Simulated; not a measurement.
**Tl3CuP: one candidate structure**

Where does Tl3CuP go from the start given, tetragonal perovskite type (P4mm, No. 99)?

Computed with an electronic-structure code (DFT PBE, scalar-relativistic, plane waves, PAW, unless a step's input says otherwise).

### Step 1. The system as given

Symmetry: P4mm, No. 99, tetragonal system. The conventional cell has a = 4.635 Å, b = 4.635 Å, c = 4.693 Å, α = 90.00°, β = 90.00°, γ = 90.00°. Tl (site symmetry 4mm) is surrounded by 2 P at 2.16 to 2.53 Å. Tl (site symmetry 2mm) has 2 P at 2.32 Å in its first shell of neighbours. Cu (site symmetry 4mm) has 12 Tl at 3.25 to 3.35 Å in its first shell of neighbours. P (site symmetry 4mm) is surrounded by 6 Tl at 2.16 to 2.53 Å.

As a file:

```
CELL_PARAMETERS angstrom
4.63469 0.00000 0.00000
0.00000 4.63469 0.00000
0.00000 0.00000 4.69276
ATOMIC_POSITIONS crystal
Tl 0.50000 0.50000 0.97500
Tl 0.00000 0.50000 0.48500
Tl 0.50000 0.00000 0.48500
Cu 0.00000 0.00000 0.00000
P 0.50000 0.50000 0.51500
```

### Step 2. Quick check of gap, pressure and forces

File input.yaml:

```yaml
crystal:
  lattice:
    - [4.6346853088, 0.0, 0.0]
    - [0.0, 4.6346853088, 0.0]
    - [0.0, 0.0, 4.692764072]
  atoms:
    - { symbol: Tl, position: [0.5, 0.5, 0.975] }
    - { symbol: Tl, position: [0.0, 0.5, 0.485] }
    - { symbol: Tl, position: [0.5, 0.0, 0.485] }
    - { symbol: Cu, position: [0.0, 0.0, 0.0] }
    - { symbol: P, position: [0.5, 0.5, 0.515] }
basis:
  ecutwfc: 420
kpoints:
  mp_grid: { grid: [4, 4, 4] }
hamiltonian:
  xc: pbe
scf:
  occupations: { method: gaussian, width: 0.1 }
  lower_state_search: "off"
output:
  forces: true
  stress: true
  eigenvalues: true
```

Run with:

```bash
> dft run input.yaml --threads 1 --pin off --max-ram 2560MiB --backend cpu --events-out ev --progress --plain --runs-dir out
```

What it wrote (excerpt; [...] marks lines left out):

```text
Warning: RAYON_NUM_THREADS=1 ignored (pool sized by the plan → 1); use --threads N
[...]
Pseudopotentials: kind: paw
Pseudopotential: Tl, paw, valence charge 13, recommended cutoff 420 eV (normal), Tl.paw
Pseudopotential: Cu, paw, valence charge 19, recommended cutoff 420 eV (normal), Cu.paw
Pseudopotential: P, paw, valence charge 5, recommended cutoff 420 eV (normal), P.paw
Functional definition: PBE
[...]
Crystal: 5 atoms, lattice volume = 100.802 Å³
Basis set: ecut = 420 eV, 1935 PW (Γ), exchange–correlation on 64×64×64 points (8 copies of the dense FFT grid, shifted against one another)
Bands: 38, of which v1, the nominal top of the filled ones, is band 32 counted from 1 (31 counted from 0)
Symmetry: 8 space group operations
Space group: P4mm (ITA 99), of the structure as read, at distance tolerance 4.7e-5 Å
k-points: 18 of 64 (time reversal used)
[...]
SCF iter   1: F=—  HF=-41705.451699 eV  |F-HF|=—  |Δ(HF+E_count)|=         —  Δρ=6.97e-3  dr2=1.69e-1  ethr=1.77e-3  ⟨swp⟩=9.8  Hψ=3679  notcnv=0
[...]
SCF iter   9: F=-41705.409635 eV  HF=-41705.409635 eV  |F-HF|=8.69e-9  |Δ(HF+E_count)|=   4.65e-9  Δρ=1.89e-6  dr2=9.71e-9  ethr=1.59e-10  ⟨swp⟩=12.0  Hψ=3085  notcnv=0
[...]
SCF converged after 9 iterations
Free energy (F): -41705.409635 eV
[...]
E sigma→0 (E₀):  -41705.402839 eV
Entropy (-TS):   -0.013591 eV (-2.718 meV/atom)
Fermi energy:    12.824535 eV
[...]
--- Forces (eV/Å), atoms counted from 1 ---
  atom   1  Tl     0.00000000     0.00000000     5.66649921
  atom   2  Tl    -0.00000000     0.00000000    -0.65226049
  atom   3  Tl     0.00000000     0.00000000    -0.65226049
  atom   4  Cu     0.00000000     0.00000000     0.13416252
  atom   5  P      0.00000000     0.00000000    -4.49613417
[...]
--- Stress (GPa, compression-positive) ---
       33.873901       0.000000      -0.000000
        0.000000      33.873901       0.000000
       -0.000000       0.000000      38.391669
  P = ⅓ Tr σ = 35.3798 GPa (353.798 kbar)
--- Band table (eV; the first three rows and the last of 18) ---
[...]
```

Run time: 7.3 s. Hardware: 1 thread of Arm Neoverse V1, shared host; peak memory 0.32 GiB.

Read-out: pressure 35.4 GPa, largest force 5.67 eV/Å, gap on this mesh none (metal). With stress or forces this large, a rough relaxation on a coarse mesh goes ahead of the careful one.

### Step 3. A loose first relaxation

input.yaml: that of step 2 with these lines changed.

```diff
@@ -24 +24,6 @@
   eigenvalues: true
+relax:
+  adjacent_minimum: "off"
+  f_tol: 0.04
+  max_steps: 70
+  cell: { stress_tol: 0.4 }
```

Run with:

```bash
> dft run input.yaml --threads 1 --pin off --max-ram 2560MiB --backend cpu --events-out ev --progress --plain --runs-dir out
```

What it wrote:

```text
Warning: RAYON_NUM_THREADS=1 ignored (pool sized by the plan → 1); use --threads N
Engine: dft, aarch64-unknown-linux-gnu
[... 5 set-up lines as earlier in the session ...]
  parameter kappa = 0.804
  parameter beta = 0.06672455060314922
  exchange = pbe_x(kappa = kappa, mu = beta*pi^2/3)
  correlation = pbe_c(beta = beta)
Crystal: 5 atoms, lattice volume = 100.802 Å³
Basis set: ecut = 420 eV, 1935 PW (Γ), exchange–correlation on 64×64×64 points (8 copies of the dense FFT grid, shifted against one another)
Bands: 38, of which v1, the nominal top of the filled ones, is band 32 counted from 1 (31 counted from 0)
[... 2 set-up lines as earlier in the session ...]
k-points: 18 of 64 (time reversal used)
Non-local potential: Tl, projectors of the file, l = 0: 2, l = 1: 2, l = 2: 2, l = 3: 1
Non-local potential: Cu, projectors of the file, l = 0: 3, l = 1: 2, l = 2: 3, l = 3: 1
Non-local potential: P, projectors of the file, l = 0: 2, l = 1: 2, l = 2: 2
PAW form: soft (Blöchl's): semilocal exchange-correlation on the pseudo side does not see the compensation charge
PAW one-centre angular grid: Tl, 590 points (default); XC on 64 Gauss nodes
PAW one-centre angular grid: Cu, 590 points (default); XC on 64 Gauss nodes
PAW one-centre angular grid: P, 110 points (default); XC on 64 Gauss nodes
Initial density: superposition of atomic densities (neutral atoms: chi_scale 0, normalization atom), corrected by the library's trained network
Initial wavefunctions: pseudopotential atomic-orbital guess
Functional: x = pbe(κ = 0.804, μ = 0.2195149727645171), c = pbe(β = 0.06672455060314922)
SCF iter   1: F=—  HF=-41705.451699 eV  |F-HF|=—  |Δ(HF+E_count)|=         —  Δρ=6.97e-3  dr2=1.69e-1  ethr=1.77e-3  ⟨swp⟩=9.8  Hψ=3679  notcnv=0
preconditioner: auto → Kerker (q_TF=auto, 2.523 Å⁻¹)  [metal: Δε(μ)=0.048 eV  Ē_g=11.885 eV  σ=0.100 eV  W_gap=0.27  n_scr=26 (ndim 8)  ℏωp=27.4 eV  f_vac=0.000  D(μ)=3.42/eV (n_scr^D=26)]
SCF iter   2: F=—  HF=-41705.428118 eV  |F-HF|=—  |Δ(HF+E_count)|=   2.36e-2  Δρ=4.61e-3  dr2=7.88e-2  ethr=2.68e-4  ⟨swp⟩=1.8  Hψ=898  notcnv=0  defer=3
SCF iter   3: F=—  HF=-41705.409884 eV  |F-HF|=—  |Δ(HF+E_count)|=   1.82e-2  Δρ=8.77e-4  dr2=9.09e-4  ethr=1.25e-4  ⟨swp⟩=2.7  Hψ=1050  notcnv=0  defer=3
SCF iter   4: F=—  HF=-41705.409697 eV  |F-HF|=—  |Δ(HF+E_count)|=   1.87e-4  Δρ=3.79e-4  dr2=2.52e-4  ethr=1.44e-6  ⟨swp⟩=2.9  Hψ=1344  notcnv=0  defer=22
SCF iter   5: F=—  HF=-41705.409655 eV  |F-HF|=—  |Δ(HF+E_count)|=   4.25e-5  Δρ=4.05e-4  dr2=1.27e-4  ethr=4.01e-7  ⟨swp⟩=2.6  Hψ=1257  notcnv=0  defer=22
SCF iter   6: F=—  HF=-41705.409630 eV  |F-HF|=—  |Δ(HF+E_count)|=   2.42e-5  Δρ=6.75e-5  dr2=6.46e-6  ethr=2.02e-7  ⟨swp⟩=2.4  Hψ=822  notcnv=0  defer=22
SCF iter   7: F=—  HF=-41705.409635 eV  |F-HF|=—  |Δ(HF+E_count)|=   4.56e-6  Δρ=2.22e-5  dr2=7.90e-7  ethr=1.03e-8  ⟨swp⟩=3.3  Hψ=1150  notcnv=0  defer=27
SCF iter   8: F=—  HF=-41705.409635 eV  |F-HF|=—  |Δ(HF+E_count)|=   2.87e-8  Δρ=7.97e-6  dr2=1.10e-7  ethr=1.25e-9  ⟨swp⟩=2.1  Hψ=816  notcnv=0  defer=27
SCF iter   9: F=-41705.409635 eV  HF=-41705.409635 eV  |F-HF|=9.04e-9  |Δ(HF+E_count)|=   4.58e-9  Δρ=1.91e-6  dr2=9.82e-9  ethr=1.59e-10  ⟨swp⟩=12.0  Hψ=3083  notcnv=0
SCF 1 converged in 9 iterations: F = -41705.409635 eV  dr2 = 9.82e-9
relax step   1: F+E_penalty+E_count = -41705.40963493 eV  Δ(F+E_penalty+E_count) = +0.000e0 eV  max|allowed force component| = 5.666e0 eV/Å  Δτ_max = 0.0000 Å  P = +35.380 GPa  Ω = 100.802 Å³  (9 SCF iters, dr2 threshold 1.00e-7 eV, accepted)
[... from here on, the SCF cycles and remarks between the steps are left out ...]
relax step   2: F+E_penalty+E_count = -41708.18157615 eV  Δ(F+E_penalty+E_count) = -2.772e0 eV  max|allowed force component| = 6.618e-1 eV/Å  Δτ_max = 0.0987 Å  P = +17.127 GPa  Ω = 116.191 Å³  energy of the carried Pulay correction = -7.341e-3 eV  (9 SCF iters, dr2 threshold 5.00e-7 eV, accepted)
relax step   3: F+E_penalty+E_count = -41709.47437443 eV  Δ(F+E_penalty+E_count) = -1.293e0 eV  max|allowed force component| = 5.657e-1 eV/Å  Δτ_max = 0.0449 Å  P = +8.253 GPa  Ω = 133.002 Å³  energy of the carried Pulay correction = -1.427e-2 eV  (9 SCF iters, dr2 threshold 5.00e-7 eV, accepted)
relax step   4: F+E_penalty+E_count = -41710.00061796 eV  Δ(F+E_penalty+E_count) = -5.262e-1 eV  max|allowed force component| = 2.445e-1 eV/Å  Δτ_max = 0.0751 Å  P = +1.315 GPa  Ω = 150.553 Å³  energy of the carried Pulay correction = -2.053e-2 eV  (9 SCF iters, dr2 threshold 5.00e-7 eV, accepted)
relax step   5: F+E_penalty+E_count = -41710.16127188 eV  Δ(F+E_penalty+E_count) = -1.607e-1 eV  max|allowed force component| = 4.378e-1 eV/Å  Δτ_max = 0.1951 Å  P = -0.305 GPa  Ω = 155.649 Å³  energy of the carried Pulay correction = -2.219e-2 eV  (8 SCF iters, dr2 threshold 5.00e-7 eV, accepted)
relax step   6: F+E_penalty+E_count = -41710.31408779 eV  Δ(F+E_penalty+E_count) = -1.528e-1 eV  max|allowed force component| = 4.845e-1 eV/Å  Δτ_max = 0.1468 Å  P = -0.712 GPa  Ω = 156.682 Å³  energy of the carried Pulay correction = -2.252e-2 eV  (9 SCF iters, dr2 threshold 5.00e-7 eV, accepted)
relax step   7: F+E_penalty+E_count = -41710.44374102 eV  Δ(F+E_penalty+E_count) = -1.297e-1 eV  max|allowed force component| = 5.307e-1 eV/Å  Δτ_max = 0.1080 Å  P = -0.744 GPa  Ω = 156.519 Å³  energy of the carried Pulay correction = -2.247e-2 eV  (8 SCF iters, dr2 threshold 5.00e-7 eV, accepted)
relax step   8: F+E_penalty+E_count = -41710.54511196 eV  Δ(F+E_penalty+E_count) = -1.014e-1 eV  max|allowed force component| = 5.620e-1 eV/Å  Δτ_max = 0.0890 Å  P = -0.689 GPa  Ω = 156.179 Å³  energy of the carried Pulay correction = -2.236e-2 eV  (8 SCF iters, dr2 threshold 5.00e-7 eV, accepted)
relax step   9: F+E_penalty+E_count = -41710.81223342 eV  Δ(F+E_penalty+E_count) = -2.671e-1 eV  max|allowed force component| = 5.647e-1 eV/Å  Δτ_max = 0.1950 Å  P = -0.308 GPa  Ω = 154.131 Å³  energy of the carried Pulay correction = -2.170e-2 eV  (8 SCF iters, dr2 threshold 5.00e-7 eV, accepted)
relax step  10: F+E_penalty+E_count = -41710.73577373 eV  Δ(F+E_penalty+E_count) = +7.646e-2 eV  max|allowed force component| = 6.420e-1 eV/Å  Δτ_max = 0.1903 Å  P = +0.480 GPa  Ω = 151.190 Å³  energy of the carried Pulay correction = -2.074e-2 eV  (8 SCF iters, dr2 threshold 5.00e-7 eV, rejected (line search))
relax step  11: F+E_penalty+E_count = -41710.87890544 eV  Δ(F+E_penalty+E_count) = -6.667e-2 eV  max|allowed force component| = 5.796e-2 eV/Å  Δτ_max = 0.0843 Å  P = +0.019 GPa  Ω = 152.816 Å³  energy of the carried Pulay correction = -2.127e-2 eV  (10 SCF iters, accepted)
relax step  12: F+E_penalty+E_count = -41710.88121033 eV  Δ(F+E_penalty+E_count) = -2.305e-3 eV  max|allowed force component| = 2.809e-2 eV/Å  Δτ_max = 0.0176 Å  P = -0.061 GPa  Ω = 152.703 Å³  energy of the carried Pulay correction = -2.124e-2 eV  (6 SCF iters, dr2 threshold 2.10e-7 eV, accepted)
relax step  13: F+E_penalty+E_count = -41711.09591356 eV  Δ(F+E_penalty+E_count) = -2.147e-1 eV  max|allowed force component| = 2.390e-2 eV/Å  Δτ_max = 0.0000 Å  P = +2.379 GPa  Ω = 152.703 Å³  stress off target by 4.10e0 GPa  SCF on the basis re-selected at this cell (its energy is not comparable with the rows above)  (9 SCF iters)
relax step  14: F+E_penalty+E_count = -41711.20042452 eV  Δ(F+E_penalty+E_count) = -1.045e-1 eV  max|allowed force component| = 3.203e-2 eV/Å  Δτ_max = 0.0425 Å  P = +0.516 GPa  Ω = 162.257 Å³  energy of the carried Pulay correction = -2.589e-3 eV  (7 SCF iters, dr2 threshold 5.00e-7 eV, accepted)
relax step  15: F+E_penalty+E_count = -41711.28234057 eV  Δ(F+E_penalty+E_count) = -8.192e-2 eV  max|allowed force component| = 1.658e-1 eV/Å  Δτ_max = 0.0453 Å  P = -0.007 GPa  Ω = 166.486 Å³  energy of the carried Pulay correction = -3.853e-3 eV  (7 SCF iters, dr2 threshold 5.00e-7 eV, accepted)
relax step  16: F+E_penalty+E_count = -41711.40739501 eV  Δ(F+E_penalty+E_count) = -1.251e-1 eV  max|allowed force component| = 1.063e-1 eV/Å  Δτ_max = 0.0712 Å  P = -0.219 GPa  Ω = 166.526 Å³  energy of the carried Pulay correction = -3.832e-3 eV  (8 SCF iters, dr2 threshold 5.00e-7 eV, accepted)
relax step  17: F+E_penalty+E_count = -41711.52237878 eV  Δ(F+E_penalty+E_count) = -1.150e-1 eV  max|allowed force component| = 8.536e-2 eV/Å  Δτ_max = 0.0415 Å  P = +0.007 GPa  Ω = 164.468 Å³  energy of the carried Pulay correction = -3.156e-3 eV  (9 SCF iters, dr2 threshold 5.00e-7 eV, accepted)
relax step  18: F+E_penalty+E_count = -41711.49945443 eV  Δ(F+E_penalty+E_count) = +2.292e-2 eV  max|allowed force component| = 5.672e-1 eV/Å  Δτ_max = 0.0776 Å  P = -0.549 GPa  Ω = 163.306 Å³  energy of the carried Pulay correction = -2.768e-3 eV  (9 SCF iters, dr2 threshold 5.00e-7 eV, rejected (line search))
relax step  19: F+E_penalty+E_count = -41711.53854764 eV  Δ(F+E_penalty+E_count) = -1.617e-2 eV  max|allowed force component| = 1.151e-1 eV/Å  Δτ_max = 0.0311 Å  P = +0.107 GPa  Ω = 162.940 Å³  energy of the carried Pulay correction = -2.675e-3 eV  (11 SCF iters, accepted)
relax step  20: F+E_penalty+E_count = -41711.54110015 eV  Δ(F+E_penalty+E_count) = -2.553e-3 eV  max|allowed force component| = 1.353e-2 eV/Å  Δτ_max = 0.0158 Å  P = -0.097 GPa  Ω = 163.571 Å³  energy of the carried Pulay correction = -2.862e-3 eV  (6 SCF iters, dr2 threshold 5.00e-7 eV, accepted)
relax step  21: F+E_penalty+E_count = -41711.56922995 eV  Δ(F+E_penalty+E_count) = -2.813e-2 eV  max|allowed force component| = 8.445e-3 eV/Å  Δτ_max = 0.0000 Å  P = +0.207 GPa  Ω = 163.571 Å³  stress off target by 7.19e-1 GPa  SCF on the basis re-selected at this cell (its energy is not comparable with the rows above)  (9 SCF iters)
relax step  22: F+E_penalty+E_count = -41711.57485069 eV  Δ(F+E_penalty+E_count) = -5.621e-3 eV  max|allowed force component| = 5.568e-3 eV/Å  Δτ_max = 0.0036 Å  P = +0.151 GPa  Ω = 164.096 Å³  energy of the carried Pulay correction = -1.085e-4 eV  (6 SCF iters, dr2 threshold 5.00e-7 eV, accepted)
relax step  23: F+E_penalty+E_count = -41711.57493034 eV  Δ(F+E_penalty+E_count) = -7.965e-5 eV  max|allowed force component| = 5.558e-3 eV/Å  Δτ_max = 0.0000 Å  P = +0.151 GPa  Ω = 164.096 Å³  stress off target by 3.38e-1 GPa  SCF on the basis re-selected at this cell (its energy is not comparable with the rows above)  (6 SCF iters)
basis re-selected at this cell: Δ(F+E_penalty+E_count) = -7.965e-5 eV, ΔP = -0.000 GPa vs the last step (what re-selecting the basis moved, of the pressure what is left beyond the Pulay correction that the steps carried, after the strain that the cell walked since its last selection, with what the two solves' SCF thresholds leave and, on support functions, any second-order correction that the steps lacked; it is no measure of the basis error at this ecutwfc). This SCF's stress stands 3.38e-1 GPa from its target on what of the cell is left free (relax.cell.stress_tol is 4.00e-1 GPa) and its largest allowed force component is 5.56e-3 eV/Å (relax.f_tol is 4.00e-2 eV/Å): within both
SCF converged after 6 iterations
Free energy (F): -41711.574930 eV
Harris-Foulkes:  -41711.574930 eV  (|F-HF|=2.35e-8)
Internal energy: -41711.574555 eV  (E = F + TS)
E sigma→0 (E₀):  -41711.574743 eV
Entropy (-TS):   -0.000375 eV (-0.075 meV/atom)
Fermi energy:    6.336967 eV
--- Per-component energies (eV) ---
  E_band       = -677.113561
  E_kinetic    = 1369.778477
  E_local      = -11020.594199  (includes V_loc(G=0)·N_el)
  E_nonlocal   = 1383.458103
  E_hartree    = 4740.940190
  E_xc         = -838.090013
  E_vxc        = -595.949456  (∫ρ·V_xc dr)
  E_paw        = -32734.840116  (= ΣΔE_a)
  E_vpaw       = -1295.688927  (= ΣTr[D̂ρ^β])
  E_aug_tail   = 0.000379  (compensation charges beyond the density's cutoff)
  E_ewald      = -4612.227377
  E_smearing   = -0.000375  (= −TS)
  E_closure    = -0.000000  (closes the sum)
  Σ components = -41711.574930   (vs F -41711.574930, Δ=0.00e0)
--- Forces (eV/Å), atoms counted from 1 ---
  atom   1  Tl     0.00000000    -0.00000000    -0.00180113
  atom   2  Tl     0.00000000    -0.00000000     0.00428086
  atom   3  Tl    -0.00000000     0.00000000     0.00428086
  atom   4  Cu    -0.00000000    -0.00000000    -0.00555594
  atom   5  P      0.00000000     0.00000000    -0.00119203
  max |Σ_I F_I| component: 1.26e-5 eV/Å
--- Stress (GPa, compression-positive) ---
        0.057225       0.000000      -0.000000
        0.000000       0.057225      -0.000000
       -0.000000      -0.000000       0.337656
  P = ⅓ Tr σ = 0.1507 GPa (1.507 kbar)
--- Band table (eV; the first three rows and the last of 18) ---
  k-point 0: bands = ["-105.9230", "-63.3416", "-63.3416", "-63.2773", "-5.7095", "-5.3442", "-5.2394", "-5.2394", "-5.2380", "-5.1839", "-5.1177", "-5.0532", "-4.9820", "-4.9820", "-4.8742", "-4.8517", "-4.8517", "-4.7869", "-4.6156", "-3.9052", "-0.4669", "0.5634", "1.9061", "3.4636", "3.4636", "3.8644", "3.8661", "4.1784", "4.1784", "4.5297", "5.7098", "7.0295", "7.7332", "7.7332", "9.2248", "9.5477", "9.5477", "9.7048"]
[... 3 lines left out ...]
--- Relaxed structure (20 steps of the walk, 18 accepted, 3 SCFs on fresh bases) ---
  F+E_penalty+E_count = -41711.57493034 eV   max|allowed force component| = 5.558e-3 eV/Å   (the final SCF, on the basis selected at the relaxed cell)
  cell:  # Å, volume = 164.0962 Å³
    - [4.940294959560981, -1.2946173868008692e-33, -1.0740529431236842e-32]
    - [1.5823101394232848e-33, 4.940294959560981, 0.0]
    - [-1.0875122531720928e-32, 0.0, 6.72345967534254]
  atoms:
    - { symbol: Tl, position: [0.5, 0.5, 0.9820737989668528] }
    - { symbol: Tl, position: [5.442108439658413e-33, 0.5, 0.3588108931920681] }
    - { symbol: Tl, position: [0.5, 2.1382117680737565e-50, 0.3588108931920681] }
    - { symbol: Cu, position: [1.2139169059350683e-33, -1.6472184286297693e-83, 0.19364501301042925] }
    - { symbol: P, position: [0.5, 0.5, 0.5666594016385822] }
```

It took 4.3 min on 1 thread of Arm Neoverse V1, shared host; peak memory 0.39 GiB.

Step by step:

| step | energy from step 1 (eV/cell) | largest force component (eV/Å) | pressure (GPa) | volume (Å³) |
| --- | --- | --- | --- | --- |
| 1 | 0.0000 | 5.6665 | 35.38 | 100.80 |
| 2 | -2.7719 | 0.6618 | 17.13 | 116.19 |
| 3 | -4.0647 | 0.5657 | 8.25 | 133.00 |
| 4 | -4.5910 | 0.2445 | 1.31 | 150.55 |
| 5 | -4.7516 | 0.4378 | -0.30 | 155.65 |
| 6 | -4.9045 | 0.4845 | -0.71 | 156.68 |
| 7 | -5.0341 | 0.5307 | -0.74 | 156.52 |
| 8 | -5.1355 | 0.5620 | -0.69 | 156.18 |
| 9 | -5.4026 | 0.5647 | -0.31 | 154.13 |
| 10 | -5.3261 | 0.6420 | 0.48 | 151.19 |
| 11 | -5.4693 | 0.0580 | 0.02 | 152.82 |
| 12 | -5.4716 | 0.0281 | -0.06 | 152.70 |
| 13 | -5.6863 | 0.0239 | 2.38 | 152.70 |
| 14 | -5.7908 | 0.0320 | 0.52 | 162.26 |
| 15 | -5.8727 | 0.1658 | -0.01 | 166.49 |
| 16 | -5.9978 | 0.1063 | -0.22 | 166.53 |
| 17 | -6.1127 | 0.0854 | 0.01 | 164.47 |
| 18 | -6.0898 | 0.5672 | -0.55 | 163.31 |
| 19 | -6.1289 | 0.1151 | 0.11 | 162.94 |
| 20 | -6.1315 | 0.0135 | -0.10 | 163.57 |
| 21 | -6.1596 | 0.0084 | 0.21 | 163.57 |
| 22 | -6.1652 | 0.0056 | 0.15 | 164.10 |
| 23 | -6.1653 | 0.0056 | 0.15 | 164.10 |

Step 1 is the start. Steps 13, 21, 23 each repeat the geometry before them on a plane-wave basis chosen anew, so the energy can jump there without any move. Steps 10, 18 were tried and not accepted.

|  | before | after | change |
| --- | --- | --- | --- |
| a (Å) | 4.635 | 4.940 | +6.6 % |
| b (Å) | 4.635 | 4.940 | +6.6 % |
| c (Å) | 4.693 | 6.723 | +43.3 % |
| volume (Å³/atom) | 20.16 | 32.82 | +62.8 % |
| shortest distance (Å) | 2.159 | 2.708 | +25.5 % |
| space group (0.01 Å) | P4mm | P4mm | same |


Forces and stress were held to the start's 8 operations: a distortion of lower symmetry was not tested.

[end of part 1 of 2]
